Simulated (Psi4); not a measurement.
# C2H7Ga (SMILES [CH3][GaH][CH3]) at PBE/6-311G(d,p) (sweep point 6)

What is the vertical electron affinity of C2H7Ga at PBE/6-311G** (sweep point 6)? 

The calculation is run with Psi4 1.11.

5 further runs of the same task are left out: 5 that didn't finish.

### 1 Starting point

C2H7Ga has 10 atoms, charge 0, and is taken as a singlet. As SMILES, `[CH3][GaH][CH3]`. The coordinates come from a PBE0-D4/def2-TZVP relaxation.

Bond lengths: C1–Ga2 1.971 Å, Ga2–C3 1.971 Å, C1–H4 1.096 Å, C1–H5 1.091 Å, C1–H6 1.092 Å, Ga2–H7 1.579 Å, C3–H8 1.096 Å, C3–H9 1.091 Å, C3–H10 1.092 Å. Some angles: C1–Ga2–C3 120.1°, C1–Ga2–H7 120.0°, C3–Ga2–H7 119.9°, Ga2–C1–H4 109.0°, Ga2–C1–H5 112.5°, Ga2–C1–H6 111.5°, Ga2–C3–H8 109.0°, Ga2–C3–H9 112.5°, Ga2–C3–H10 111.5°, H4–C1–H5 107.5°.

### 2 The energy at PBE/6-311G(d,p) (sweep point 6)

Input file job.inp:

```
memory 1.6 GB

molecule system {
  0 1
  C     -1.063400     1.142800    -0.711800
  Ga     0.649000     0.266100    -0.281300
  C      0.681500    -1.321500     0.886900
  H     -1.533700     0.614200    -1.548200
  H     -0.935400     2.183800    -1.011500
  H     -1.759700     1.095200     0.128600
  H      1.997300     0.836500    -0.872600
  H      0.687700    -0.994000     1.932300
  H      1.569300    -1.935900     0.730500
  H     -0.209600    -1.938300     0.750100
  symmetry c1
}

set globals {
  basis 6-311G**
  puream true
  scf_type pk
  dft_radial_points 99
  dft_spherical_points 590
}

energy('pbe')
```

Started as:

```
$ psi4 -n 1 job.inp job.out
```

job.out:

```text
[...]
  Running in c1 symmetry.
[...]
  Nuclear repulsion =  182.323157259861858
[...]
  Multiplicity = 1
[...]
  Nalpha       = 25
  Nbeta        = 25
[...]
    Number of basis functions: 122
[...]
   @RKS iter   1: -2002.17936986153313   -8.07055e-01   3.10716e-02 ADIIS/DIIS
[...]
   @RKS iter  11: -2004.83848464827634   -1.36060e-08   9.83667e-08 DIIS
[...]
    Orbital Energies [Eh]
    ---------------------
    Doubly Occupied:
       1A   -370.895650     2A    -45.308244     3A    -40.153612
       4A    -40.148453     5A    -40.148043     6A     -9.856681
       7A     -9.856671     8A     -5.244973     9A     -3.580399
      10A     -3.566669    11A     -3.565730    12A     -0.712819
      13A     -0.705442    14A     -0.705244    15A     -0.702972
      16A     -0.700781    17A     -0.613285    18A     -0.600659
      19A     -0.373294    20A     -0.352912    21A     -0.350847
      22A     -0.343380    23A     -0.342591    24A     -0.241966
      25A     -0.236462
[...]
  @RKS Final Energy: -2004.83848464827634
   => Energetics <=
    Nuclear Repulsion Energy =            182.3231572598618584
    One-Electron Energy =               -3153.8944796522787328
    Two-Electron Energy =                1054.8141162122615242
    DFT Exchange-Correlation Energy =     -88.0812784681210843
    Empirical Dispersion Energy =           0.0000000000000000
    VV10 Nonlocal Energy =                  0.0000000000000000
    Total Energy =                      -2004.8384846482763351
[...]
 Multipole Moments:
 ------------------------------------------------------------------------------------
     Multipole            Electronic (a.u.)      Nuclear  (a.u.)        Total (a.u.)
 ------------------------------------------------------------------------------------
 L = 1.  Multiply by 2.5417464519 to convert [e a0] to [Debye]
 Dipole X            :          4.1872954           -4.4268834           -0.2395880
 Dipole Y            :          1.7727448           -1.8741051           -0.1013602
 Dipole Z            :         -1.8411050            1.9463098            0.1052048
 Magnitude           :                                                    0.2806143
[...]
```

It took 45 s on 1 thread of Intel Xeon Platinum 8259CL at 2.50GHz (Skylake/Cascade Lake), shared host; peak memory 0.8 GiB.

### 3 The doublet anion

Input file input.in:

```
memory 1.6 GB

molecule m {
  -1 2
  C     -1.063400     1.142800    -0.711800
  Ga     0.649000     0.266100    -0.281300
  C      0.681500    -1.321500     0.886900
  H     -1.533700     0.614200    -1.548200
  H     -0.935400     2.183800    -1.011500
  H     -1.759700     1.095200     0.128600
  H      1.997300     0.836500    -0.872600
  H      0.687700    -0.994000     1.932300
  H      1.569300    -1.935900     0.730500
  H     -0.209600    -1.938300     0.750100
  symmetry c1
}

set reference uks
set puream true
set scf_type pk
set dft_radial_points 99
set dft_spherical_points 590
set maxiter 100

energy("pbe/6-311G**")
```

Started as:

```
$ psi4 -i input.in -o input.out -n 1
```

input.out:

```text
[...]
  Running in c1 symmetry.
[...]
  Nuclear repulsion =  182.323157259861858
[...]
  Multiplicity = 2
[...]
  Nalpha       = 26
  Nbeta        = 25
[...]
    Number of basis functions: 122
[...]
   @UKS iter   1: -2001.65406968246407   -2.81754e-01   3.24344e-02 DIIS/ADIIS
[...]
   @UKS iter  11: -2004.82102108171080   -9.69840e-09   1.80598e-07 DIIS
[...]
   @S^2 Observed:                7.519966104E-01
[...]
    Orbital Energies [Eh]
    ---------------------
    Alpha Occupied:
       1A   -370.676610     2A    -45.089565     3A    -39.933564
       4A    -39.930504     5A    -39.930116     6A     -9.682496
       7A     -9.682488     8A     -5.026598     9A     -3.357239
      10A     -3.350656    11A     -3.349862    12A     -0.494242
      13A     -0.491692    14A     -0.486996    15A     -0.485761
      16A     -0.485756    17A     -0.435792    18A     -0.425191
      19A     -0.183314    20A     -0.180048    21A     -0.177630
      22A     -0.174128    23A     -0.169540    24A     -0.053307
      25A     -0.052389    26A      0.098033
    Alpha Virtual:
[...]
  @UKS Final Energy: -2004.82102108171080
   => Energetics <=
    Nuclear Repulsion Energy =            182.3231572598618584
    One-Electron Energy =               -3163.8741363509525399
    Two-Electron Energy =                1064.9836280022336723
    DFT Exchange-Correlation Energy =     -88.2536699928540145
    Empirical Dispersion Energy =           0.0000000000000000
    VV10 Nonlocal Energy =                  0.0000000000000000
    Total Energy =                      -2004.8210210817107964
[...]
 Multipole Moments:
 ------------------------------------------------------------------------------------
     Multipole            Electronic (a.u.)      Nuclear  (a.u.)        Total (a.u.)
 ------------------------------------------------------------------------------------
 L = 1.  Multiply by 2.5417464519 to convert [e a0] to [Debye]
 Dipole X            :          3.6579404           -4.4268834           -0.7689430
 Dipole Y            :          1.5484843           -1.8741051           -0.3256207
 Dipole Z            :         -1.6071819            1.9463098            0.3391279
 Magnitude           :                                                    0.9012824
[...]
```

Run time: 67 s. Hardware: 1 thread of Intel Xeon Platinum 8259CL at 2.50GHz (Skylake/Cascade Lake), shared host; peak memory 0.8 GiB.

### 4 Outcome

Level: PBE/6-311G** (sweep point 6).

```
                                         quantity           value
                     singlet C2H7Ga: total energy  -2004.83848 Eh
                    singlet C2H7Ga: dipole moment          0.71 D
                      singlet C2H7Ga: HOMO energy        -6.43 eV
                      singlet C2H7Ga: LUMO energy        -1.77 eV
                    singlet C2H7Ga: HOMO–LUMO gap         4.67 eV
                      doublet anion: total energy  -2004.82102 Eh
doublet anion: HOMO energy (highest over α and β)         2.67 eV
 doublet anion: LUMO energy (lowest over α and β)         3.64 eV
                              doublet anion: ⟨S²⟩           0.752
vertical electron affinity (to the doublet anion)       -0.475 eV
```

**Reading.** The anion lies 0.48 eV (11.0 kcal/mol) above the neutral: the electron isn't bound at this level, and such a value depends on the basis. Without diffuse functions anions come out too high. The HOMO (doublet anion) lies at positive energy, 2.67 eV, as semi-local functionals often give for anions; only total energies tell whether the electron is bound.
